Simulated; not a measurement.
**SnBi3: tests of the settings**

The task, for SnBi3: test the k-point mesh.

Method: DFT r2SCAN, scalar-relativistic, plane waves, PAW.

3 further runs of the same task are left out: 2 for a known fault of the program, 1 that didn't finish. Runs told in other sessions of the task aren't counted.

### 1 The system as given

The structure is tetragonal, space group I4/mmm (No. 139). The conventional cell has a = 4.701 Å, b = 4.701 Å, c = 11.328 Å, α = 90.00°, β = 90.00°, γ = 90.00°. Around Sn (site symmetry 4/mmm) lie 12 Bi at 3.32 to 3.68 Å. Bi (site symmetry 4/mmm) has 4 Sn at 3.32 Å and 8 Bi at 3.68 Å in its first shell of neighbours. Bi (site symmetry -4m2) is surrounded by 8 Bi at 3.32 to 3.68 Å and 4 Sn at 3.68 Å.

Structure file:

```xyz
4
Lattice="-2.3506 2.3506 5.6640 2.3506 -2.3506 5.6640 2.3506 2.3506 -5.6640" Properties=species:S:1:pos:R:3 pbc="T T T"
Sn    0.0000    0.0000    0.0000
Bi    0.0000    0.0000    5.6640
Bi    2.3506    0.0000    2.8320
Bi    0.0000    2.3506    2.8320
```

The structure comes from the Materials Project (structure only); it is used as listed.

### 2 The base run, which the others are set against

Contents of input.yaml:

```yaml
crystal:
  lattice:
    - [-2.350581, 2.350581, 5.664045]
    - [2.350581, -2.350581, 5.664045]
    - [2.350581, 2.350581, -5.664045]
  atoms:
    - { symbol: Sn, position: [0.0, 0.0, 0.0] }
    - { symbol: Bi, position: [0.5, 0.5, 0.0] }
    - { symbol: Bi, position: [0.25, 0.75, 0.5] }
    - { symbol: Bi, position: [0.75, 0.25, 0.5] }
basis:
  ecutwfc: 500
kpoints:
  mp_grid: { grid: [12, 12, 12] }
hamiltonian:
  xc: r2scan
scf:
  occupations: { method: gaussian, width: 0.1 }
output:
  forces: true
  stress: true
  eigenvalues: true
  populations: true
```

It was run beforehand and gave: -10817.6799 eV/atom at zero smearing, pressure -0.71 GPa, largest force 0.000 eV/Å, no gap on the mesh, in 7 SCF cycles and 44 s.

### 3 K-point mesh: 1×1×1

Contents of input.yaml:

```yaml
crystal:
  lattice:
    - [-2.350581, 2.350581, 5.664045]
    - [2.350581, -2.350581, 5.664045]
    - [2.350581, 2.350581, -5.664045]
  atoms:
    - { symbol: Sn, position: [0.0, 0.0, 0.0] }
    - { symbol: Bi, position: [0.5, 0.5, 0.0] }
    - { symbol: Bi, position: [0.25, 0.75, 0.5] }
    - { symbol: Bi, position: [0.75, 0.25, 0.5] }
basis:
  ecutwfc: 500
kpoints:
  mp_grid: { grid: [1, 1, 1] }
hamiltonian:
  xc: r2scan
scf:
  occupations: { method: gaussian, width: 0.1 }
output:
  forces: true
  stress: true
  eigenvalues: true
```

Launch:

```sh
$ dft run input.yaml --threads 1 --pin off --max-ram 2560MiB --backend cpu --events-out ev --progress --plain --runs-dir out
```

### 4 K-point mesh: 2×2×2

Changes to input.yaml since step 3:

```diff
@@ -13,3 +13,3 @@
 kpoints:
-  mp_grid: { grid: [1, 1, 1] }
+  mp_grid: { grid: [2, 2, 2] }
 hamiltonian:
```

### 5 K-point mesh: 4×4×4

Changes to input.yaml since step 4:

```diff
@@ -13,3 +13,3 @@
 kpoints:
-  mp_grid: { grid: [2, 2, 2] }
+  mp_grid: { grid: [4, 4, 4] }
 hamiltonian:
```

### 6 K-point mesh set to 6×6×6

Changes to input.yaml since step 5:

```diff
@@ -13,3 +13,3 @@
 kpoints:
-  mp_grid: { grid: [4, 4, 4] }
+  mp_grid: { grid: [6, 6, 6] }
 hamiltonian:
```

### 7 K-point mesh set to 8×8×8

Changes to input.yaml since step 6:

```diff
@@ -13,3 +13,3 @@
 kpoints:
-  mp_grid: { grid: [6, 6, 6] }
+  mp_grid: { grid: [8, 8, 8] }
 hamiltonian:
```

### 8 K-point mesh set to 10×10×10

Changes to input.yaml since step 7:

```diff
@@ -13,3 +13,3 @@
 kpoints:
-  mp_grid: { grid: [8, 8, 8] }
+  mp_grid: { grid: [10, 10, 10] }
 hamiltonian:
```

### 9 K-point mesh: 14×14×14

Changes to input.yaml since step 8:

```diff
@@ -13,3 +13,3 @@
 kpoints:
-  mp_grid: { grid: [10, 10, 10] }
+  mp_grid: { grid: [14, 14, 14] }
 hamiltonian:
```

### 10 K-point mesh set to 16×16×16

Changes to input.yaml since step 9:

```diff
@@ -13,3 +13,3 @@
 kpoints:
-  mp_grid: { grid: [14, 14, 14] }
+  mp_grid: { grid: [16, 16, 16] }
 hamiltonian:
```

### 11 K-point mesh: 18×18×18

Changes to input.yaml since step 10:

```diff
@@ -13,3 +13,3 @@
 kpoints:
-  mp_grid: { grid: [16, 16, 16] }
+  mp_grid: { grid: [18, 18, 18] }
 hamiltonian:
```

(Steps that only read results are left out.)

What results come out of these runs, taken together?

As calculated:

```
                                               quantity            value
k-point mesh: within 10 and 1 meV/atom of 18×18×18 from  4×4×4; 12×12×12
```

For the k-point mesh, the energy stays within 1 meV/atom of the reference from 12×12×12 on, at about 0.31 of the reference's time. The reference is only the best run made, not a proven limit. The error changes sign along the series, since a k mesh isn't variational, and a metal needs dense meshes to resolve its Fermi surface. The runs treat Bi without spin-orbit coupling.

Run times: 10 of the runs behind this (r2SCAN single point; inputs of 4 atoms) took 4.3 s to 3.3 min of wall time each (median 40 s), on one thread of Intel Xeon at 2.5 GHz (Skylake/Cascade Lake) or virtual AMD Turin (Zen 5). The hosts were shared, and the program was a development build.
